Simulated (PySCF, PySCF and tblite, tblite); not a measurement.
# C₄H₆F₃NO₂: a path driven as rotation about a bond, and NMR exchange, part 3 of 3

PySCF and tblite. Atoms count from 0. Earlier steps stand in the parts before.

## (12) Shieldings, start: B3LYP/pcSseg-1 in cyclohexane

The job: settings as JSON, then the geometry in Å.

```
{"job": {"kind": "nmr", "xc": "B3LYP", "basis": "pcSseg-1", "solvent": "cyclohexane", "pop": false}, "charge": 0, "multiplicity": 1}
C     -1.455668    -1.155876     0.711271
O     -0.454043    -0.192516     1.010797
N     -0.071153     0.573341    -0.082222
C     -0.956388     1.641603    -0.484391
C      1.155134     0.437134    -0.607947
O      1.600692     1.113799    -1.502161
C      1.994022    -0.704370     0.031199
F      1.393058    -1.901308    -0.091334
F      3.178495    -0.804183    -0.565991
F      2.221129    -0.509468     1.335180
H     -1.561105    -1.725290     1.631198
H     -2.405915    -0.676721     0.462764
H     -1.144401    -1.819644    -0.097971
H     -0.394043     2.301286    -1.141255
H     -1.287385     2.185828     0.399895
H     -1.820029     1.245330    -1.020440
```

Standard output:

```text
coarse grid: 14560 points
cycle   1  E = -660.2345497565  dE =  1.785e+00  |g| = 1.362e+00  |ddm| = 3.562e+00
cycle   2  E = -658.9761986103  dE =  1.258e+00  |g| = 2.938e+00  |ddm| = 2.975e+00
cycle   3  E = -660.5254778241  dE = -1.549e+00  |g| = 4.114e-01  |ddm| = 2.423e+00
cycle   4  E = -660.5509205514  dE = -2.544e-02  |g| = 1.924e-01  |ddm| = 4.118e-01
cycle   5  E = -660.5570180022  dE = -6.097e-03  |g| = 3.833e-02  |ddm| = 1.373e-01
cycle   6  E = -660.5573012701  dE = -2.833e-04  |g| = 1.405e-02  |ddm| = 3.290e-02
cycle   7  E = -660.5573380261  dE = -3.676e-05  |g| = 3.751e-03  |ddm| = 8.762e-03
cycle   8  E = -660.5573404747  dE = -2.449e-06  |g| = 1.143e-03  |ddm| = 3.162e-03
final grid: 145288 points
cycle   9  E = -660.6635555087  dE = -4.312e-05  |g| = 9.254e-03  |ddm| = 2.289e-02
cycle  10  E = -660.6635226993  dE =  3.281e-05  |g| = 1.624e-02  |ddm| = 1.537e-02
cycle  11  E = -660.6635701392  dE = -4.744e-05  |g| = 3.052e-03  |ddm| = 1.116e-02
cycle  12  E = -660.6635718508  dE = -1.712e-06  |g| = 3.749e-04  |ddm| = 2.131e-03
cycle  13  E = -660.6635718679  dE = -1.708e-08  |g| = 1.957e-04  |ddm| = 3.640e-04
cycle  14  E = -660.6635718750  dE = -7.104e-09  |g| = 3.726e-05  |ddm| = 1.558e-04
cycle  15  E = -660.6635718752  dE = -2.165e-10  |g| = 1.280e-05  |ddm| = 2.855e-05
converged SCF energy = -660.6635718752

GIAO shielding tensors (ppm)
atom      isotropic    diamagn.    paramagn.     s11        s22        s33       span
  0 C      117.713     245.902    -128.189     77.709     97.456    177.972    100.263
  1 O      184.886     395.550    -210.663     80.641    140.549    333.470    252.829
  2 N       48.251     329.222    -280.971    -15.798     67.722     92.830    108.628
  3 C      150.249     245.218     -94.969    121.577    147.024    182.145     60.568
  4 C       21.842     249.415    -227.573    -60.565     55.301     70.790    131.355
  5 O      -47.258     400.141    -447.399   -333.758   -136.821    328.806    662.563
  6 C       53.504     242.720    -189.215     39.804     47.683     73.026     33.221
  7 F      253.538     477.004    -223.466    170.320    243.339    346.956    176.635
  8 F      261.379     466.216    -204.837    182.968    261.387    339.782    156.814
  9 F      251.782     474.631    -222.850    168.872    244.751    341.721    172.849
 10 H       27.762      29.426      -1.663     24.481     24.862     33.944      9.463
 11 H       27.617      30.452      -2.835     23.421     26.088     33.342      9.921
 12 H       28.144      31.033      -2.889     23.647     28.003     32.782      9.135
 13 H       27.342      29.553      -2.211     22.335     27.488     32.203      9.868
 14 H       29.014      29.244      -0.230     24.580     27.031     35.432     10.851
 15 H       28.560      29.939      -1.379     23.654     27.396     34.630     10.975
```

Run time: 28 s. Hardware: 1 thread of Arm Neoverse V2, shared host; peak memory 1.1 GiB.

This run: HOMO -7.45 eV, LUMO -0.61 eV; dipole 5.21 D.

## (13) Single-point energy: B3LYP/pcSseg-1 in cyclohexane

The job: settings as JSON, then the geometry in Å.

```
{"job": {"kind": "sp", "xc": "B3LYP", "basis": "pcSseg-1", "solvent": "cyclohexane", "pop": false}, "charge": 0, "multiplicity": 1}
C     -0.238155     3.209299    -0.382336
O     -0.579222     1.847120    -0.561549
N     -0.119323     0.906804     0.396289
C     -0.437603     1.226684     1.775142
C      1.267815     0.765023     0.111098
O      2.120623     1.581584     0.285406
C      1.551132    -0.603259    -0.569169
F      0.851617    -0.758885    -1.693152
F      2.842208    -0.750993    -0.869944
F      1.215578    -1.603682     0.258486
H     -0.636123     3.691031    -1.272842
H     -0.709622     3.634286     0.507813
H      0.845187     3.363619    -0.342446
H     -0.226740     0.333832     2.360239
H     -1.502900     1.440893     1.823888
H      0.140100     2.068191     2.172765
```

Standard output:

```text
coarse grid: 14560 points
cycle   1  E = -660.2142140238  dE =  1.696e+00  |g| = 1.326e+00  |ddm| = 3.567e+00
cycle   2  E = -659.2436937391  dE =  9.705e-01  |g| = 2.713e+00  |ddm| = 2.421e+00
cycle   3  E = -660.5029091921  dE = -1.259e+00  |g| = 3.095e-01  |ddm| = 1.840e+00
cycle   4  E = -660.5153491871  dE = -1.244e-02  |g| = 1.838e-01  |ddm| = 3.147e-01
cycle   5  E = -660.5209111363  dE = -5.562e-03  |g| = 3.259e-02  |ddm| = 1.186e-01
cycle   6  E = -660.5210852846  dE = -1.741e-04  |g| = 1.481e-02  |ddm| = 2.914e-02
cycle   7  E = -660.5211229583  dE = -3.767e-05  |g| = 3.021e-03  |ddm| = 9.463e-03
cycle   8  E = -660.5211244317  dE = -1.473e-06  |g| = 9.177e-04  |ddm| = 2.174e-03
final grid: 145288 points
cycle   9  E = -660.6294586219  dE = -4.160e-05  |g| = 9.065e-03  |ddm| = 2.158e-02
cycle  10  E = -660.6294344959  dE =  2.413e-05  |g| = 1.487e-02  |ddm| = 1.351e-02
cycle  11  E = -660.6294727465  dE = -3.825e-05  |g| = 2.669e-03  |ddm| = 9.034e-03
cycle  12  E = -660.6294740503  dE = -1.304e-06  |g| = 3.210e-04  |ddm| = 1.702e-03
cycle  13  E = -660.6294740623  dE = -1.197e-08  |g| = 1.845e-04  |ddm| = 3.280e-04
cycle  14  E = -660.6294740685  dE = -6.196e-09  |g| = 4.316e-05  |ddm| = 1.504e-04
cycle  15  E = -660.6294740688  dE = -2.858e-10  |g| = 1.575e-05  |ddm| = 3.362e-05
converged SCF energy = -660.6294740688
```

It took 16 s on 1 thread of Arm Neoverse V2, shared host; peak memory 0.72 GiB.

Key values: HOMO -7.26 eV, LUMO -2.35 eV; dipole 3.54 D.

## (14) Shieldings, end: B3LYP/pcSseg-1 in cyclohexane

The job: settings as JSON, then the geometry in Å.

```
{"job": {"kind": "nmr", "xc": "B3LYP", "basis": "pcSseg-1", "solvent": "cyclohexane", "pop": false}, "charge": 0, "multiplicity": 1}
C     -1.534577    -0.521264     1.751828
O     -0.896007     0.654576     1.277011
N     -0.109405     0.453432     0.143963
C     -0.654902     1.022452    -1.067983
C      1.037589    -0.223705     0.298440
O      1.441095    -0.705620     1.327993
C      1.858087    -0.398452    -1.014672
F      1.136637    -0.974124    -1.994429
F      2.302614     0.771039    -1.504357
F      2.917504    -1.167761    -0.804905
H     -2.143603    -0.176315     2.583675
H     -2.172081    -0.965217     0.981892
H     -0.805029    -1.251659     2.106273
H      0.103801     1.575100    -1.618078
H     -1.438088     1.715053    -0.765684
H     -1.083082     0.250376    -1.711236
```

Standard output:

```text
coarse grid: 14560 points
cycle   1  E = -660.2169184548  dE =  1.792e+00  |g| = 1.382e+00  |ddm| = 3.553e+00
cycle   2  E = -658.8312219887  dE =  1.386e+00  |g| = 3.063e+00  |ddm| = 3.105e+00
cycle   3  E = -660.5236004988  dE = -1.692e+00  |g| = 3.886e-01  |ddm| = 2.518e+00
cycle   4  E = -660.5437483313  dE = -2.015e-02  |g| = 2.139e-01  |ddm| = 4.046e-01
cycle   5  E = -660.5513088349  dE = -7.561e-03  |g| = 4.265e-02  |ddm| = 1.552e-01
cycle   6  E = -660.5516561134  dE = -3.473e-04  |g| = 1.516e-02  |ddm| = 3.666e-02
cycle   7  E = -660.5516986891  dE = -4.258e-05  |g| = 3.806e-03  |ddm| = 9.729e-03
cycle   8  E = -660.5517011618  dE = -2.473e-06  |g| = 1.112e-03  |ddm| = 3.124e-03
final grid: 145288 points
cycle   9  E = -660.6579092085  dE = -3.968e-05  |g| = 9.549e-03  |ddm| = 2.223e-02
cycle  10  E = -660.6578683980  dE =  4.081e-05  |g| = 1.767e-02  |ddm| = 1.680e-02
cycle  11  E = -660.6579247779  dE = -5.638e-05  |g| = 3.145e-03  |ddm| = 1.249e-02
cycle  12  E = -660.6579266091  dE = -1.831e-06  |g| = 3.335e-04  |ddm| = 2.168e-03
cycle  13  E = -660.6579266217  dE = -1.259e-08  |g| = 1.721e-04  |ddm| = 3.064e-04
cycle  14  E = -660.6579266272  dE = -5.464e-09  |g| = 3.447e-05  |ddm| = 1.436e-04
cycle  15  E = -660.6579266274  dE = -2.017e-10  |g| = 1.233e-05  |ddm| = 3.063e-05
converged SCF energy = -660.6579266274

GIAO shielding tensors (ppm)
atom      isotropic    diamagn.    paramagn.     s11        s22        s33       span
  0 C      119.836     245.629    -125.794     82.567     98.685    178.255     95.689
  1 O      160.034     393.802    -233.768     11.406    115.891    352.804    341.398
  2 N       55.519     329.761    -274.243    -68.255     81.390    153.422    221.677
  3 C      142.597     245.758    -103.161    112.787    133.280    181.724     68.937
  4 C       23.630     248.243    -224.613    -73.446     68.859     75.477    148.922
  5 O      -61.698     400.682    -462.380   -364.066   -176.012    354.982    719.048
  6 C       53.795     246.593    -192.797     40.498     47.934     72.954     32.456
  7 F      252.806     476.929    -224.123    167.181    249.284    341.953    174.772
  8 F      254.281     473.912    -219.630    170.851    245.082    346.911    176.060
  9 F      260.814     467.511    -206.697    183.725    264.384    334.334    150.609
 10 H       28.013      28.505      -0.492     24.545     25.168     34.325      9.780
 11 H       28.098      30.557      -2.459     24.516     26.402     33.376      8.860
 12 H       26.995      30.418      -3.423     22.263     26.901     31.821      9.558
 13 H       27.843      29.759      -1.916     23.163     28.559     31.807      8.645
 14 H       28.466      29.571      -1.105     24.279     27.522     33.597      9.318
 15 H       27.913      30.427      -2.513     24.619     26.093     33.029      8.410
```

It took 28 s on 1 thread of Arm Neoverse V2, shared host; peak memory 1.1 GiB.

In short: HOMO -7.39 eV, LUMO -0.71 eV; dipole 4.44 D.

## (15) Single-point energy, saddle of leg 1: B3LYP/pcSseg-1 in cyclohexane

The job: settings as JSON, then the geometry in Å.

```
{"job": {"kind": "sp", "xc": "B3LYP", "basis": "pcSseg-1", "solvent": "cyclohexane", "pop": false}, "charge": 0, "multiplicity": 1}
C     -1.210433    -0.914511     1.181856
O     -0.738569     0.411230     1.381403
N     -0.088235     1.060996     0.324126
C     -0.871580     1.281381    -0.876397
C      1.258572     0.671177     0.157773
O      2.176875     1.339267     0.505403
C      1.594096    -0.726689    -0.512604
F      0.578900    -1.280252    -1.193355
F      2.606222    -0.588544    -1.370548
F      1.966004    -1.616478     0.417718
H     -1.845684    -1.089329     2.047785
H     -1.807944    -1.007905     0.272627
H     -0.405004    -1.652949     1.179193
H     -0.320263     1.986022    -1.495664
H     -1.803963     1.746172    -0.560382
H     -1.088995     0.380410    -1.458935
```

Standard output:

```text
coarse grid: 14560 points
cycle   1  E = -660.1973572611  dE =  1.705e+00  |g| = 1.338e+00  |ddm| = 3.544e+00
cycle   2  E = -659.1571330396  dE =  1.040e+00  |g| = 2.783e+00  |ddm| = 2.484e+00
cycle   3  E = -660.4952805359  dE = -1.338e+00  |g| = 3.049e-01  |ddm| = 1.900e+00
cycle   4  E = -660.5064490979  dE = -1.117e-02  |g| = 1.905e-01  |ddm| = 3.057e-01
cycle   5  E = -660.5124434383  dE = -5.994e-03  |g| = 2.874e-02  |ddm| = 1.233e-01
cycle   6  E = -660.5125902909  dE = -1.469e-04  |g| = 1.188e-02  |ddm| = 2.377e-02
cycle   7  E = -660.5126144284  dE = -2.414e-05  |g| = 3.426e-03  |ddm| = 7.686e-03
cycle   8  E = -660.5126162836  dE = -1.855e-06  |g| = 1.014e-03  |ddm| = 2.358e-03
final grid: 145288 points
cycle   9  E = -660.6194025552  dE = -4.368e-05  |g| = 9.048e-03  |ddm| = 2.345e-02
cycle  10  E = -660.6193763720  dE =  2.618e-05  |g| = 1.521e-02  |ddm| = 1.381e-02
cycle  11  E = -660.6194165473  dE = -4.018e-05  |g| = 2.732e-03  |ddm| = 9.432e-03
cycle  12  E = -660.6194179333  dE = -1.386e-06  |g| = 3.106e-04  |ddm| = 1.739e-03
cycle  13  E = -660.6194179443  dE = -1.098e-08  |g| = 1.680e-04  |ddm| = 3.071e-04
cycle  14  E = -660.6194179494  dE = -5.154e-09  |g| = 3.252e-05  |ddm| = 1.406e-04
cycle  15  E = -660.6194179496  dE = -1.532e-10  |g| = 1.452e-05  |ddm| = 2.943e-05
converged SCF energy = -660.6194179496
```

Wall time 15 s (1 thread of Arm Neoverse V2, shared host); peak memory 0.72 GiB.

This run: HOMO -6.98 eV, LUMO -2.38 eV; dipole 3.87 D.

## (16) Second level: B3LYP/pcSseg-1 + D3(BJ), IEF-PCM cyclohexane

The job: settings as JSON, then the geometry in Å.

```
{"job": {"smiles": "CON(C)C(=O)C(F)(F)F", "charge": 0, "mult": 1, "motion": "rotation", "what": "amide", "atoms": [4, 2], "drives": [{"terms": [["t", [5, 4, 2, 1], 0.25], ["t", [5, 4, 2, 3], 0.25], ["t", [6, 4, 2, 1], 0.25], ["t", [6, 4, 2, 3], 0.25]], "by": 180, "n": 12}], "flip": [4, 2], "study": "path", "level": {"kind": "nmr", "xc": "B3LYP", "basis": "pcSseg-1", "wide": true, "solvent": "cyclohexane"}, "fields": [300, 400, 700], "first": 1, "seed": 790, "kind": "pathvar"}, "charge": 0, "multiplicity": 1}
C     -1.455668    -1.155876     0.711271
O     -0.454043    -0.192516     1.010797
N     -0.071153     0.573341    -0.082222
C     -0.956388     1.641603    -0.484391
C      1.155134     0.437134    -0.607947
O      1.600692     1.113799    -1.502161
C      1.994022    -0.704370     0.031199
F      1.393058    -1.901308    -0.091334
F      3.178495    -0.804183    -0.565991
F      2.221129    -0.509468     1.335180
H     -1.561105    -1.725290     1.631198
H     -2.405915    -0.676721     0.462764
H     -1.144401    -1.819644    -0.097971
H     -0.394043     2.301286    -1.141255
H     -1.287385     2.185828     0.399895
H     -1.820029     1.245330    -1.020440
```

Standard output:

```text
stationary points (kcal/mol above the start)
  n  kind          group   xTB      DFT    lowest mode
  0  minimum      C1       0.00     0.00      57.5
  1  saddle       C1      26.76    27.10    -127.2
  2  saddle       C1      22.55    21.24     -86.7
  3  minimum      C1       2.38     3.47      52.0

GFN2-xTB energies: T/K, barrier G, reaction G (kcal/mol), k forward, k back (1/s)
 150.00    22.04     2.37   2.38e-20   6.67e-17
 200.00    22.12     2.37   2.81e-12   1.09e-09
 250.00    22.21     2.38   2.01e-07    2.4e-05
 298.15    22.30     2.39   0.000279     0.0157
 350.00    22.41     2.41     0.0739       2.35
 400.00    22.53     2.43       4.12       87.3
 500.00    22.77     2.48   1.18e+03   1.42e+04

B3LYP/pcSseg-1 + D3(BJ) energies: T/K, barrier G, reaction G (kcal/mol), k forward, k back (1/s)
 150.00    20.14     3.27   1.43e-17   8.27e-13
 200.00    20.21     3.27   3.42e-10   1.28e-06
 250.00    20.30     3.28   9.34e-06    0.00687
 298.15    20.40     3.29    0.00697        1.8
 350.00    20.51     3.31       1.14        133
 400.00    20.62     3.33       45.2   2.98e+03
 500.00    20.86     3.38   7.95e+03   2.38e+05

B3LYP/pcSseg-1 + D3(BJ), IEF-PCM cyclohexane energies: T/K, barrier G, reaction G (kcal/mol), k forward, k back (1/s)
 150.00    20.73     3.46   1.95e-18   2.15e-13
 200.00    20.81     3.46   7.65e-11   4.66e-07
 250.00    20.90     3.47   2.82e-06    0.00306
 298.15    20.99     3.49    0.00255      0.916
 350.00    21.10     3.50      0.487       74.9
 400.00    21.21     3.52       21.4    1.8e+03
 500.00    21.46     3.57   4.37e+03   1.59e+05
```

It took 3.5 min on 1 thread of Arm Neoverse V2, shared host; peak memory 1.1 GiB. This counts the runs that the step sums up.

Barriers by level (kcal/mol; entropies in cal/(mol K)). Zero-point and thermal terms come from xTB in every row. ΔG‡ leaves symmetry out; the rate counts one path and all 2 saddles; effective ΔG‡, where given, is the barrier that would give that rate by Eyring's equation alone:

```csv
level,ΔE‡,with zero-point,ΔH‡,ΔS‡,ΔG‡ (298 K),ΔE of reaction,k at 298 K (1/s),effective ΔG‡
GFN2-xTB,22.55,21.92,21.45,-2.9,22.30,2.37,0.00028,22.30
B3LYP/pcSseg-1 + D3(BJ),20.64,20.01,19.54,-2.9,20.40,3.28,0.007,20.40
"B3LYP/pcSseg-1 + D3(BJ), IEF-PCM cyclohexane",21.24,20.61,20.13,-2.9,20.99,3.47,0.0026,20.99
```

## (17) Outcome

The summary covers parts 1 to 3.

```
                               quantity                               value
      barrier (B3LYP/pcSseg-1 + D3(BJ))  ΔE‡ 20.6, ΔG‡(298 K) 20.4 kcal/mol
                     barrier (GFN2-xTB)                   ΔE‡ 22.6 kcal/mol
                          rate at 298 K                           0.007 s⁻¹
                        end of the path         3.3 kcal/mol from the start
stages that failed or stayed incomplete                                   1
```

**Reading.** The barrier is 20.6 kcal/mol at the DFT level (xTB: 22.6); with thermal terms and the count of paths the DFT value gives a rate of 0.007 s⁻¹ at 298 K. An error of 1.4 kcal/mol changes that rate tenfold. B3LYP/pcSseg-1 + D3(BJ), IEF-PCM cyclohexane moves the barrier from 20.6 to 21.2 kcal/mol.
